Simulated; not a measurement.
# C2H6LiN (SMILES [Li][N](C)C) at CCSD(T)/def2-SVPD

Aim: the energy change on altering one bond length of C2H6LiN at CCSD(T)/def2-SVPD, from 2 runs. 

The results are computed with an electronic-structure code.

46 further runs of the same task are left out: 2 that didn't finish, 44 set aside as unsound or not needed. Runs told in other sessions of the task aren't counted.

## Step 1: The system as given

The species is C2H6LiN (10 atoms), meant as a singlet with charge 0. As SMILES, `[Li][N](C)C`. The shape is that of a PBE0-D4/def2-TZVP optimisation.

Bond lengths: Li1–N2 1.737 Å, N2–C3 1.433 Å, N2–C4 1.433 Å, C3–H5 1.098 Å, C3–H6 1.109 Å, C3–H7 1.109 Å, C4–H8 1.098 Å, C4–H9 1.109 Å, C4–H10 1.109 Å. Some angles: Li1–N2–C3 125.4°, Li1–N2–C4 125.4°, C3–N2–C4 109.2°, N2–C3–H5 111.6°, N2–C3–H6 113.1°, N2–C3–H7 113.1°, N2–C4–H8 111.6°, N2–C4–H9 113.1°, N2–C4–H10 113.1°, H5–C3–H6 106.5°.

## Step 2: The energy at CCSD(T)/def2-SVPD

job.yaml reads:

```yaml
basis:
  gaussian: {orbitals: def2-SVPD}
crystal:
  periodic: [false, false, false]
  atoms:
    - {symbol: Li, position_ang: [-1.785100, -0.986400, -1.208700]}
    - {symbol: "N", position_ang: [-0.474200, -0.268400, -0.324500]}
    - {symbol: C, position_ang: [0.116700, 1.006300, -0.604200]}
    - {symbol: C, position_ang: [0.189400, -0.858100, 0.800000]}
    - {symbol: H, position_ang: [-0.364300, 1.495300, -1.462000]}
    - {symbol: H, position_ang: [0.043400, 1.715300, 0.245400]}
    - {symbol: H, position_ang: [1.197800, 0.941500, -0.843100]}
    - {symbol: H, position_ang: [-0.234300, -1.840000, 1.050100]}
    - {symbol: H, position_ang: [0.119600, -0.240700, 1.718700]}
    - {symbol: H, position_ang: [1.274100, -1.015900, 0.631200]}
scf: {omitted_lower_state_checks: [cluster_reference, increment]}
accuracy: high
correlation: {method: ccsd_t, frozen_orbitals: {C: 1, H: 0, Li: 0, "N": 1}}
```

Run with:

```
$ dft run job.yaml --threads 1 --pin off --max-ram 2610MiB --events-out events.jsonl --progress --plain --runs-dir runs
```

What it wrote, shortened:

```text
Warning: RAYON_NUM_THREADS=1 ignored (pool sized by the plan → 1); use --threads N
Functional definition: HF
  name "HF"
[...]
2604 factors; integrals over basis functions are off by at most 3.3e-9 eV
[...]
mean field -3836.88513116 eV, -141.0029278360 hartree, gradient 9.0e-9 eV, S^2 0.000000; 0 other end points of the search recorded, 0 dependent functions left out
3 core orbitals not correlated: weight in the atoms' cores, before any rotation towards them, 1.000 or more for the frozen orbitals, at most 0.000 for the correlated occupied ones
reference -3836.88513116 eV, -141.0029278360 hartree; 11, 11 occupied and 106, 106 virtual orbitals, 2604 factors
second order -13.77867683 eV of doubles, -0.00000000 eV of singles
cycle   1  -14.32433929 eV  change   -5.5e-1 eV  update   8.9e-2
[...]
cycle  25  -14.78366827 eV  change   3.9e-10 eV  update   2.0e-9
perturbative correction -0.49615816 eV, -0.0182334762 hartree
Total energy: -3852.16495759 eV, -141.5644511004 hartree
Checks for a lower state left out: cluster_reference, increment
```

It took 64 s on 1 thread of Arm Neoverse V1, shared host; peak memory 1.3 GiB.

## Step 3: The distorted shape at the same level

job.yaml reads:

```yaml
crystal:
  periodic: [false, false, false]
  atoms:
    - symbol: Li
      position_ang: [-3.358159, -1.847988, -2.269726]
    - symbol: "N"
      position_ang: [-0.474200, -0.268400, -0.324500]
    - symbol: C
      position_ang: [0.116700, 1.006300, -0.604200]
    - symbol: C
      position_ang: [0.189400, -0.858100, 0.800000]
    - symbol: H
      position_ang: [-0.364300, 1.495300, -1.462000]
    - symbol: H
      position_ang: [0.043400, 1.715300, 0.245400]
    - symbol: H
      position_ang: [1.197800, 0.941500, -0.843100]
    - symbol: H
      position_ang: [-0.234300, -1.840000, 1.050100]
    - symbol: H
      position_ang: [0.119600, -0.240700, 1.718700]
    - symbol: H
      position_ang: [1.274100, -1.015900, 0.631200]
basis:
  gaussian:
    orbitals: def2-SVPD
correlation:
  method: ccsd_t
  frozen_orbitals: {C: 1, H: 0, Li: 0, "N": 1}
accuracy: high
scf:
  omitted_lower_state_checks: [cluster_reference, increment]
```

Run with:

```
$ dft run job.yaml --threads 1 --pin off --max-ram 2610MiB --events-out events.jsonl --progress --plain --runs-dir runs
```

What it wrote, shortened:

```text
Warning: RAYON_NUM_THREADS=1 ignored (pool sized by the plan → 1); use --threads N
[... 2 set-up lines as earlier in the session ...]
[...]
2595 factors; integrals over basis functions are off by at most 3.1e-9 eV
[...]
mean field -3833.14897771 eV, -140.8656267291 hartree, gradient 4.5e-8 eV, S^2 0.000000; 3 other end points of the search recorded, 0 dependent functions left out; unrestricted orbitals would lower it
3 core orbitals not correlated: weight in the atoms' cores, before any rotation towards them, 1.000 or more for the frozen orbitals, at most 0.000 for the correlated occupied ones
reference -3833.14897771 eV, -140.8656267291 hartree; 11, 11 occupied and 106, 106 virtual orbitals, 2595 factors
second order -14.01171999 eV of doubles, -0.00000000 eV of singles
cycle   1  -14.37408584 eV  change   -3.6e-1 eV  update   1.5e-1
[...]
cycle  54  -14.94618101 eV  change   7.4e-10 eV  update   2.2e-9
perturbative correction -0.59880455 eV, -0.0220056612 hartree
Total energy: -3848.69396327 eV, -141.4368944116 hartree
Checks for a lower state left out: cluster_reference, increment
```

Run time: 1.7 min. Hardware: 1 thread of Arm Neoverse V1, shared host; peak memory 1.3 GiB.

## Step 4: Results

At CCSD(T)/def2-SVPD, 3 core orbitals frozen:

```
                                                          quantity          value
                                         first shape: total energy  -141.56445 Eh
          first shape: correlation energy (3 core orbitals frozen)     -561.5 mEh
                                       first shape: (T) correction     -18.23 mEh
                                        first shape: T1 diagnostic          0.013
                                     distorted shape: total energy  -141.43689 Eh
      distorted shape: correlation energy (3 core orbitals frozen)     -571.3 mEh
                                   distorted shape: (T) correction     -22.01 mEh
                                    distorted shape: T1 diagnostic          0.042
energy change with the Li1–N2 bond stretched from 1.737 to 3.821 Å       3.471 eV
```

In words: With the Li1–N2 bond stretched from 1.737 to 3.821 Å the energy rises by 3.47 eV (335 kJ/mol). The first shape isn't relaxed at this level, so the change isn't measured from a minimum. The triples (first shape) make up 3.2 % of the correlation energy. The T1 diagnostic (distorted shape) of 0.042 is above the customary mark for such species, so a single reference may not serve. The restricted solution (distorted shape) is unstable to spin breaking: an unrestricted one lies lower. The triples (distorted shape) make up 3.9 % of the correlation energy.
